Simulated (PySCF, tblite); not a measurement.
# C11H12N2: excited states

What do calculations give for the excited states of C11H12N2 (`[C-]#[N+]/C=C1/C=CC=C(N(C)C)C=C1`)?

Computed with tblite 0.8.0 and PySCF 2.14.0 and routines of our own; the level stands in each step. Atoms count from 0.

### 1 The starting structure

25 atoms, charge 0, multiplicity 1; geometry from: force field or distance geometry start.

### 2 Geometry optimisation with GFN2-xTB

What the job is given:

```
{"job": {"kind": "relax", "xc": "GFN2-xTB", "basis": "xTB"}, "charge": 0, "multiplicity": 1}
C      5.002500     2.054300    -0.085700
N      4.387000     1.062000     0.005100
C      3.689700    -0.231100     0.147000
C      2.332100    -0.353100     0.145000
C      1.875000    -1.622600     0.288500
C      0.608000    -2.058400     0.320200
C     -0.531800    -1.369300     0.245700
C     -0.766200    -0.046400     0.117700
N     -2.117700     0.398400     0.065400
C     -3.212600    -0.394100    -0.510200
C     -2.548600     1.701500     0.584800
C      0.220800     0.851700     0.024300
C      1.554600     0.735200     0.048300
H      4.340600    -1.089800     0.231100
H      2.605300    -2.419700     0.369000
H      0.494200    -3.136800     0.450400
H     -1.412200    -2.005900     0.335500
H     -2.851300    -1.023700    -1.339700
H     -3.658800    -1.030200     0.256800
H     -3.987600     0.254200    -0.919500
H     -1.941100     2.012100     1.450700
H     -2.469100     2.470000    -0.192300
H     -3.579100     1.677700     0.944200
H     -0.103500     1.882500    -0.105500
H      2.058600     1.705600    -0.061400
```

Started as:

```sh
OMP_NUM_THREADS=1 python excited_run.py task.json out
```

One launch serves the whole session: the jobs run in the order shown.

The log of the run:

```text
step      E/eV     max force
  0    -961.38423    4.931
  1    -962.15315    3.656
  2    -962.45280    2.908
  3    -962.54860    2.618
  4    -962.61676    0.886
  5    -962.64975    0.411
  6    -962.67241    0.256
  7    -962.68049    0.207
  8    -962.68467    0.154
  9    -962.68847    0.130
 10    -962.69125    0.106
 11    -962.69293    0.084
 12    -962.69397    0.076
 13    -962.69507    0.065
 14    -962.69653    0.096
 15    -962.69809    0.080
 16    -962.69933    0.078
 17    -962.70024    0.069
 18    -962.70110    0.069
 19    -962.70201    0.073
 20    -962.70281    0.063
 21    -962.70344    0.070
 22    -962.70402    0.056
 23    -962.70467    0.060
 24    -962.70539    0.065
 25    -962.70617    0.065
 26    -962.70699    0.062
 27    -962.70778    0.052
 28    -962.70840    0.046
 29    -962.70883    0.039
 30    -962.70923    0.041
 31    -962.70969    0.048
 32    -962.71023    0.048
 33    -962.71072    0.047
 34    -962.71111    0.041
 35    -962.71138    0.037
 36    -962.71158    0.028
 37    -962.71176    0.023
 38    -962.71194    0.032
 39    -962.71212    0.035
 40    -962.71228    0.026
 41    -962.71240    0.022
 42    -962.71250    0.023
 43    -962.71261    0.024
 44    -962.71272    0.022
 45    -962.71282    0.023
 46    -962.71292    0.021
 47    -962.71301    0.020
 48    -962.71307    0.016
 49    -962.71313    0.015
 50    -962.71320    0.017
 51    -962.71327    0.021
 52    -962.71338    0.026
 53    -962.71349    0.025
 54    -962.71359    0.020
 55    -962.71366    0.018
 56    -962.71373    0.017
 57    -962.71379    0.018
 58    -962.71385    0.018
 59    -962.71393    0.021
 60    -962.71401    0.023
 61    -962.71411    0.021
 62    -962.71421    0.020
 63    -962.71429    0.018
 64    -962.71438    0.023
 65    -962.71446    0.024
 66    -962.71455    0.020
 67    -962.71464    0.020
 68    -962.71473    0.021
 69    -962.71485    0.030
 70    -962.71498    0.028
 71    -962.71510    0.022
 72    -962.71522    0.025
 73    -962.71537    0.030
 74    -962.71559    0.037
 75    -962.71581    0.033
 76    -962.71595    0.022
 77    -962.71601    0.018
 78    -962.71605    0.020
 79    -962.71610    0.018
 80    -962.71617    0.020
 81    -962.71624    0.024
 82    -962.71631    0.025
 83    -962.71643    0.027
 84    -962.71660    0.027
 85    -962.71680    0.031
 86    -962.71697    0.031
 87    -962.71711    0.029
 88    -962.71725    0.032
 89    -962.71738    0.028
 90    -962.71749    0.025
 91    -962.71759    0.021
 92    -962.71769    0.020
 93    -962.71781    0.023
 94    -962.71795    0.027
 95    -962.71814    0.029
 96    -962.71838    0.036
 97    -962.71864    0.038
 98    -962.71889    0.030
 99    -962.71903    0.027
100    -962.71919    0.029
101    -962.71939    0.031
102    -962.71963    0.041
103    -962.71988    0.051
104    -962.72016    0.048
105    -962.72047    0.042
106    -962.72078    0.123
107    -962.72114    0.045
108    -962.72148    0.044
109    -962.72166    0.136
110    -962.72199    0.036
111    -962.72224    0.033
112    -962.72240    0.033
113    -962.72250    0.027
114    -962.72258    0.025
115    -962.72269    0.038
116    -962.72278    0.028
117    -962.72284    0.018
118    -962.72292    0.024
119    -962.72302    0.043
120    -962.72313    0.042
121    -962.72322    0.019
122    -962.72329    0.020
123    -962.72335    0.028
124    -962.72341    0.026
125    -962.72345    0.014
126    -962.72349    0.013
127    -962.72353    0.024
128    -962.72359    0.030
129    -962.72364    0.020
130    -962.72368    0.011
131    -962.72371    0.013
132    -962.72373    0.015
133    -962.72375    0.012
134    -962.72377    0.008
```

Relaxation path: (not every step is listed)

```
step  energy from step 0 (eV)  largest force (eV/Å)
   0                   0.0000                4.9311
   1                  -0.7689                3.6564
   2                  -1.0686                2.9075
   3                  -1.1644                2.6179
   4                  -1.2325                0.8865
   5                  -1.2655                0.4106
   6                  -1.2882                0.2562
   7                  -1.2963                0.2068
   8                  -1.3004                0.1539
  20                  -1.3186                0.0628
  32                  -1.3260                0.0479
  44                  -1.3285                0.0221
  56                  -1.3295                0.0168
  68                  -1.3305                0.0213
  80                  -1.3319                0.0202
  92                  -1.3335                0.0200
 104                  -1.3359                0.0485
 116                  -1.3385                0.0276
 128                  -1.3394                0.0300
 129                  -1.3394                0.0202
 130                  -1.3394                0.0110
 131                  -1.3395                0.0127
 132                  -1.3395                0.0148
 133                  -1.3395                0.0119
 134                  -1.3395                0.0078
```

Distances of close pairs at the start and the end, largest changes first:

```
  bond  before (Å)  after (Å)  change (Å)
 N1–C2       1.476      1.344      -0.132
C7–C11       1.338      1.448      +0.111
C3–C12       1.341      1.446      +0.105
 C5–C6       1.334      1.419      +0.085
 C3–C4       1.357      1.438      +0.081
 C7–N8       1.424      1.374      -0.050
 N8–C9       1.469      1.440      -0.029
N8–C10       1.467      1.445      -0.023
```

The final coordinates are the input of the step that follows.

### 3 Infrared spectrum with GFN2-xTB

What the job is given:

```
{"job": {"kind": "ir", "xc": "GFN2-xTB", "basis": "xTB"}, "charge": 0, "multiplicity": 1}
C      4.822729     2.107247     0.451041
N      4.299071     1.058925     0.423629
C      3.714598    -0.150928     0.396192
C      2.385340    -0.348812     0.158819
C      1.887256    -1.697283     0.141236
C      0.609520    -2.137112     0.080202
C     -0.619584    -1.428128     0.077901
C     -0.834812    -0.076999    -0.015511
N     -2.112451     0.428129    -0.018517
C     -3.264591    -0.412777    -0.219315
C     -2.414095     1.745230     0.493464
C      0.211341     0.901930    -0.228615
C      1.546883     0.786669    -0.153246
H      4.380723    -0.979692     0.596900
H      2.660295    -2.455675     0.188043
H      0.486128    -3.214385     0.094107
H     -1.486984    -2.062745     0.184809
H     -3.052863    -1.164184    -0.978704
H     -3.587790    -0.915177     0.700973
H     -4.085768     0.208451    -0.577531
H     -1.578963     2.141817     1.066728
H     -2.658570     2.443504    -0.314679
H     -3.275877     1.683337     1.162103
H     -0.154916     1.875487    -0.526394
H      2.112445     1.687317    -0.368143
```

The log of the run:

```text
mode    cm-1     km/mol
  1      26.7      0.55
  2      63.0      8.75
  3      99.4      4.39
  4     103.4      3.11
  5     139.2      2.61
  6     154.6      0.41
  7     195.3      0.73
  8     199.2     15.54
  9     252.1      0.38
 10     283.2      2.08
 11     296.6      0.71
 12     332.6      3.69
 13     358.4      0.44
 14     402.3      2.43
 15     431.7      1.22
 16     446.5      1.01
 17     467.4      1.11
 18     510.9      0.72
 19     528.3      4.22
 20     625.1      4.05
 21     657.0     22.68
 22     738.2      4.69
 23     757.6      1.19
 24     772.2     39.31
 25     827.2      4.16
 26     833.8     14.47
 27     850.5      2.86
 28     900.2      1.65
 29     930.4      1.10
 30     950.9      1.03
 31     971.4      5.51
 32    1052.9      7.61
 33    1081.0      1.36
 34    1094.3      6.88
 35    1099.1      4.25
 36    1128.2     10.45
 37    1149.4    101.41
 38    1220.0      5.26
 39    1257.5     10.05
 40    1276.6     15.67
 41    1299.1      6.40
 42    1334.6      3.75
 43    1361.5      4.40
 44    1378.6    109.23
 45    1413.4      9.19
 46    1420.7      5.06
 47    1431.5      3.83
 48    1443.7     10.31
 49    1482.7     13.64
 50    1490.4      3.60
 51    1494.6     11.17
 52    1500.3      0.35
 53    1544.4    516.28
 54    1558.1    506.26
 55    1606.9     69.76
 56    1654.4     28.37
 57    2157.4     29.52
 58    2902.8     65.37
 59    2924.0     48.23
 60    2974.4     49.91
 61    3004.8     47.94
 62    3016.6     20.04
 63    3031.3      8.25
 64    3033.3     16.23
 65    3037.2      8.14
 66    3045.6     26.75
 67    3051.2     64.73
 68    3068.8     32.50
 69    3089.5     44.21
```

Which atoms move in the most intense modes:

| cm⁻¹ | km/mol | atoms |
| --- | --- | --- |
| 1149 | 101.4 | C7 25 %, H19 10 % |
| 1379 | 109.2 | N8 27 % |
| 1544 | 516.3 | C3 35 %, C2 30 %, C7 12 %, C6 12 % |
| 1558 | 506.3 | C6 26 %, C7 23 %, C2 15 %, C5 11 % |
| 1607 | 69.8 | C5 36 %, C4 32 %, C11 12 % |
| 2903 | 65.4 | H18 92 % |
| 2974 | 49.9 | H22 87 % |
| 3051 | 64.7 | H13 75 %, H14 14 % |

### 4 Excited states: TDA PBE0/def2-SVP

Settings changed since step 3:

```diff
@@ -1,2 +1,2 @@
-{"job": {"kind": "ir", "xc": "GFN2-xTB", "basis": "xTB"}, "charge": 0, "multiplicity": 1}
+{"job": {"kind": "states", "xc": "PBE0", "basis": "def2-SVP", "tda": true, "soc": true, "nstates": 6, "ntriplets": 6, "nquad": 4}, "charge": 0, "multiplicity": 1}
 C      4.822729     2.107247     0.451041
```

Level: TDA PBE0/def2-SVP excited states, vertical, gas phase, spin-orbit mean-field couplings.

The log of the run:

```text
coarse grid: 21512 points
cycle   1  E = -534.6391321480  dE =  2.182e+00  |g| = 4.074e-01  |ddm| = 5.924e+00
cycle   2  E = -534.6050210112  dE =  3.411e-02  |g| = 5.547e-01  |ddm| = 1.223e+00
cycle   3  E = -534.6822908505  dE = -7.727e-02  |g| = 1.546e-01  |ddm| = 8.119e-01
cycle   4  E = -534.6885350417  dE = -6.244e-03  |g| = 4.126e-02  |ddm| = 2.292e-01
cycle   5  E = -534.6888850645  dE = -3.500e-04  |g| = 1.867e-02  |ddm| = 5.362e-02
cycle   6  E = -534.6889604146  dE = -7.535e-05  |g| = 7.070e-03  |ddm| = 2.526e-02
cycle   7  E = -534.6889730186  dE = -1.260e-05  |g| = 1.986e-03  |ddm| = 9.783e-03
cycle   8  E = -534.6889739841  dE = -9.655e-07  |g| = 4.832e-04  |ddm| = 2.672e-03
final grid: 209736 points
cycle   9  E = -534.7627631392  dE = -5.789e-05  |g| = 8.116e-03  |ddm| = 6.124e-02
cycle  10  E = -534.7627622344  dE =  9.047e-07  |g| = 8.405e-03  |ddm| = 2.053e-02
cycle  11  E = -534.7627806004  dE = -1.837e-05  |g| = 2.075e-03  |ddm| = 1.190e-02
cycle  12  E = -534.7627818372  dE = -1.237e-06  |g| = 3.580e-04  |ddm| = 3.025e-03
cycle  13  E = -534.7627818604  dE = -2.322e-08  |g| = 1.930e-04  |ddm| = 5.946e-04
cycle  14  E = -534.7627818695  dE = -9.081e-09  |g| = 6.660e-05  |ddm| = 2.733e-04
cycle  15  E = -534.7627818705  dE = -1.033e-09  |g| = 2.465e-05  |ddm| = 8.771e-05
cycle  16  E = -534.7627818707  dE = -1.378e-10  |g| = 7.285e-06  |ddm| = 2.952e-05
converged SCF energy = -534.7627818707

Singlet excitations
state   eV       nm        f     d(h-e)  d(exc)  Lambda  PR(NTO)  |dmu|/D   mu/D   main configurations
  1   2.7860   445.0   0.03726   1.352   3.732   0.726   1.027    2.772    4.442   H->L 0.89
  2   3.7962   326.6   0.46757   1.872   4.259   0.757   1.286    3.922   10.807   H->L+1 0.69, H-1->L 0.13
  3   4.6331   267.6   0.63405   1.227   3.650   0.685   1.336    2.723    9.639   H-1->L 0.78, H->L+1 0.11
  4   5.0366   246.2   0.00048   2.821   4.444   0.331   1.027    7.847   14.779   H->L+2 0.95
  5   5.2393   236.6   0.15155   1.530   4.307   0.697   1.183                     H-1->L+1 0.83
  6   5.6711   218.6   0.00834   2.874   5.179   0.314   1.020                     H->L+3 0.95

Triplet excitations (Tamm-Dancoff)
state   eV     d(h-e)  d(exc)  Lambda  PR(NTO)   main configurations
  1   1.7474   0.550   3.443   0.725   1.044   H->L 0.96
  2   2.0819   0.100   3.628   0.779   1.074   H->L+1 0.94
  3   3.4849   0.834   3.353   0.676   1.099   H-1->L 0.87
  4   4.1226   1.980   4.175   0.707   1.093   H-1->L+1 0.90
  5   4.4905   0.480   2.824   0.758   1.315   H-3->L 0.79
  6   4.8385   2.398   3.728   0.318   1.012   H-2->L+1 0.68, H-2->L 0.17, H-2->L+4 0.11
S1 - T1 = 1.0386 eV

Spin-orbit couplings |<S|Hso|T>| (cm-1)
             T1       T2       T3       T4       T5       T6
S0        0.908    0.668    1.076    0.575    0.605   11.883
S1        0.050    0.319    0.411    0.037    0.298    0.167
S2        0.611    0.035    0.087    0.362    0.098    1.107
S3        0.381    0.183    0.325    0.344    0.228    0.612
S4        1.747    4.169    1.027    0.543    2.452    0.086
S5        0.302    0.885    0.538    0.266    0.364    0.648
S6        0.700    0.239    0.081    0.149    0.276    0.099
T1 sublevels (cm-1): 0.000 0.000 0.000   radiative rates (1/s): 0.00271 0.00665 0.0287
```

Wall time 98 s (1 thread of Arm Neoverse V1, shared host); peak memory 0.99 GiB.

Key values:

```
  quantity    value
S1 less T1  1.04 eV
```

### 5 Outcome

| quantity | value |
| --- | --- |
| strongest single infrared mode (GFN2-xTB) | 1544 cm⁻¹, 516 km/mol |
| zero-point energy (GFN2-xTB) | 124.7 kcal/mol |
| S1 less T1 (step 4, TDA PBE0/def2-SVP) | 1.04 eV |

In words: All 69 modes are real, so the xTB geometry is a minimum. The strongest single mode, at 1544 cm⁻¹, is carried by C3, C2, C7, C6. Unscaled tight-binding wavenumbers are off by several per cent, some by more. Its intensities can rank the bands wrongly. In step 4, the number of triplets below S1 is 2, and the largest singlet-triplet spin-orbit coupling is S0–T6, 11.88 cm⁻¹.
